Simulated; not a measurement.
# NaTe: one candidate of a structure search

Aim: relax a trial structure of NaTe and see where it ends.

Program: an electronic-structure code. Level of theory: DFT PBE, scalar-relativistic, plane waves, PAW. These are calculated values, not measurements.

1 further run of the same task is left out (it didn't finish).

## Step 1: The starting structure

The structure is orthorhombic, space group Pmmn (No. 59). The conventional cell has a = 3.317 Å, b = 4.303 Å, c = 7.314 Å, α = 90.00°, β = 90.00°, γ = 90.00°. Na (site symmetry mm2) is surrounded by 4 Te at 2.74 to 2.90 Å and 4 Na at 2.80 Å. Te (site symmetry mm2) has 4 Na at 2.74 to 2.90 Å as nearest neighbours.

Coordinates:

```cif
data_structure
_symmetry_space_group_name_H-M 'Pmmn:1'
_symmetry_Int_Tables_number 59
_cell_length_a 3.3175
_cell_length_b 4.3028
_cell_length_c 7.3143
_cell_angle_alpha 90.000
_cell_angle_beta 90.000
_cell_angle_gamma 90.000
_cell_volume 104.41
loop_
_atom_site_label
_atom_site_type_symbol
_atom_site_symmetry_multiplicity
_atom_site_Wyckoff_symbol
_atom_site_fract_x
_atom_site_fract_y
_atom_site_fract_z
_atom_site_occupancy
Na1 Na 2 b 0.00000 0.50000 0.95270 1
Te1 Te 2 a 0.00000 0.00000 0.72130 1
```

The cell is invented: species swapped into a database cell of CuTe (Pmmn, No. 59), with Na on the Cu sites. The dimensions are guesses.

## Step 2: A first look at the guess

input.yaml

```yaml
crystal:
  lattice:
    - [3.31749702, 0.0, 0.0]
    - [0.0, 4.30275688, 0.0]
    - [0.0, 0.0, 7.31426593]
  atoms:
    - { symbol: Na, position: [0.0, 0.5, 0.9527] }
    - { symbol: Na, position: [0.5, 0.0, 0.0473] }
    - { symbol: Te, position: [0.0, 0.0, 0.72130002] }
    - { symbol: Te, position: [0.5, 0.5, 0.27869998] }
basis:
  ecutwfc: 420
kpoints:
  mp_grid: { grid: [6, 4, 4] }
hamiltonian:
  xc: pbe
scf:
  occupations: { method: gaussian, width: 0.1 }
  lower_state_search: "off"
output:
  forces: true
  stress: true
  eigenvalues: true
```

Launch:

```sh
$ dft run input.yaml --threads 1 --pin off --max-ram 2048MiB --backend cpu --events-out ev --progress --plain --runs-dir out
```

The log of the run, shortened:

```text
Warning: RAYON_NUM_THREADS=1 ignored (pool sized by the plan → 1); use --threads N
[...]
Pseudopotentials: kind: paw
Pseudopotential: Na, paw, valence charge 9, recommended cutoff 420 eV (normal), Na.paw
Pseudopotential: Te, paw, valence charge 16, recommended cutoff 420 eV (normal), Te.paw
Functional definition: PBE
[...]
Crystal: 4 atoms, lattice volume = 104.407 Å³
Basis set: ecut = 420 eV, 2041 PW (Γ), exchange–correlation on 48×60×100 points (8 copies of the dense FFT grid, shifted against one another)
Bands: 30, of which v1, the nominal top of the filled ones, is band 25 counted from 1 (24 counted from 0)
Symmetry: 8 space group operations
Space group: Pmmn (ITA 59), of the structure as read, at distance tolerance 4.7e-5 Å
[...]
SCF converged after 6 iterations
Free energy (F): -16932.751093 eV
[...]
E sigma→0 (E₀):  -16932.745141 eV
Entropy (-TS):   -0.011902 eV (-2.976 meV/atom)
Fermi energy:    6.786079 eV
[...]
--- Forces (eV/Å), atoms counted from 1 ---
  atom   1  Na     0.00000000     0.00000000    -0.18552798
  atom   2  Na     0.00000000     0.00000000     0.18552798
  atom   3  Te     0.00000000     0.00000000    -1.81028204
  atom   4  Te     0.00000000     0.00000000     1.81028204
[...]
--- Stress (GPa, compression-positive) ---
        1.394395       0.000000       0.000000
        0.000000      17.620797       0.000000
        0.000000       0.000000      12.769440
  P = ⅓ Tr σ = 10.5949 GPa (105.949 kbar)
--- Band table (eV; the first three rows and the last of 36) ---
[...]
```

It took 5.6 s on 1 thread of Arm Neoverse V1, shared host; peak memory 0.37 GiB.

From the probe: pressure 10.6 GPa, largest force 1.81 eV/Å, gap on this mesh none (metal). A cheap, loose relaxation comes first.

(Part 1 of 4 ends here.)
